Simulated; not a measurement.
# CaGaSnH: response to strain

CaGaSnH is deformed so: equal xy, yz and zx engineering shear strains of -2 %. What stress and forces result, by LAPW, PAW and all-electron datasets made for the crystal?

Method: DFT LDA, scalar-relativistic.

## Step 1: The system as given

Symmetry: P3m1, No. 156, trigonal system. Conventional cell: a = 4.385 Å, b = 4.385 Å, c = 4.968 Å, α = 90.00°, β = 90.00°, γ = 120.00°. Ca (site symmetry 3m) is surrounded by 3 H at 2.54 Å. Ga (site symmetry 3m) has 1 H at 1.73 Å in its first shell of neighbours. Sn (site symmetry 3m) has 3 Ga at 2.67 Å in its first shell of neighbours. H (site symmetry 3m) has 1 Ga at 1.73 Å and 3 Ca at 2.54 Å in its first shell of neighbours.

Coordinates:

```
Ca Ga Sn H
1.0
     4.38520    0.00000    0.00000
    -2.19260    3.79769    0.00000
     0.00000    0.00000    4.96790
Ca Ga Sn H
1 1 1 1
Direct
  0.33333 0.66667 0.00000
  0.00000 0.00000 0.61640
  0.66667 0.33333 0.44650
  0.00000 0.00000 0.96400
```

Atoms are numbered in the order of the input: Ca1, Ga2, Sn3, H4.

## Step 2: The deformed structure

Space group P3m1 before, P1 after.

## Step 3: LAPW, all electrons

The input, input.yaml:

```yaml
crystal:
  lattice:
    - [4.3851980078, -0.0438519801, -0.0438519801]
    - [-2.2305759326, 3.8196188654, -0.0160509387]
    - [-0.049679, -0.049679, 4.9679]
  atoms:
    - { symbol: Ca, position: [0.3333333333, 0.6666666667, 0.0] }
    - { symbol: Ga, position: [0.0, 0.0, 0.6164] }
    - { symbol: Sn, position: [0.6666666667, 0.3333333333, 0.4465] }
    - { symbol: H, position: [0.0, 0.0, 0.964] }
kpoints:
  mp_grid: { grid: [8, 8, 6] }
  band_path:
    path:
      - [0.0, 0.0, 0.0]
      - [0.0, 0.0, 0.5]
      - [-0.5, 0.5, 0.0]
      - [0.0, 0.0, 0.0]
      - [0.0, -0.5, 0.0]
      - [-0.5, 0.0, 0.5]
      - [0.0, 0.0, 0.0]
      - [-0.5, 0.0, 0.0]
      - [0.0, -0.5, 0.5]
    npoints: 5
scf:
  occupations: { method: fermi_dirac, width: 0.02 }
hamiltonian:
  xc: lda
  pseudopotentials: { kind: all_electron, lapw: { basis_error: 0.0005 } }
output:
  forces: true
  stress: true
  eigenvalues: true
```

On the command line:

```
dft run input.yaml --threads 1 --pin off --max-ram 4096MiB --backend cpu --events-out ev --progress --plain --runs-dir out
```

## Step 4: PAW on the default files

The input, input.yaml:

```yaml
crystal:
  lattice:
    - [4.3851980078, -0.0438519801, -0.0438519801]
    - [-2.2305759326, 3.8196188654, -0.0160509387]
    - [-0.049679, -0.049679, 4.9679]
  atoms:
    - { symbol: Ca, position: [0.3333333333, 0.6666666667, 0.0] }
    - { symbol: Ga, position: [0.0, 0.0, 0.6164] }
    - { symbol: Sn, position: [0.6666666667, 0.3333333333, 0.4465] }
    - { symbol: H, position: [0.0, 0.0, 0.964] }
kpoints:
  mp_grid: { grid: [8, 8, 6] }
scf:
  occupations: { method: fermi_dirac, width: 0.02 }
hamiltonian:
  xc: lda
  pseudopotentials: { kind: paw }
output:
  forces: true
  stress: true
  eigenvalues: true
  efg: { contact_densities: true }
```

## Step 5: All-electron PAW on datasets made for the crystal

Changes to input.yaml since step 4:

```diff
@@ -16,3 +16,3 @@
   xc: lda
-  pseudopotentials: { kind: paw }
+  pseudopotentials: { kind: all_electron, datasets: crystal }
 output:
```

(Steps that only read results are left out.)

Q: Predict the outcome of this session. Wanted: pressure; largest shear or deviatoric stress.

The runs gave:

| quantity | value |
| --- | --- |
| pressure | LAPW -4.13, PAW -4.14, crystal datasets -4.13 GPa |
| largest shear or deviatoric stress (LAPW) | 0.56 GPa |

The largest part of the stress beyond the pressure is 0.56 GPa in size, in the yz component; the atoms are carried along and not relaxed. No run of the undeformed cell stands beside it, so pressure and stress hold what the given cell had before the change, as far as its symmetry allows. PAW: stress within 0.01 GPa of LAPW, forces within 2 meV/Å. Crystal datasets: stress within 0.01 GPa of LAPW, forces within 1 meV/Å.

Cost: 3 timed runs behind this (inputs of 4 atoms) took 38 s to 9.8 min of wall time each, on one thread of Arm Neoverse V2. The hosts were shared with other jobs. The program was a development build.
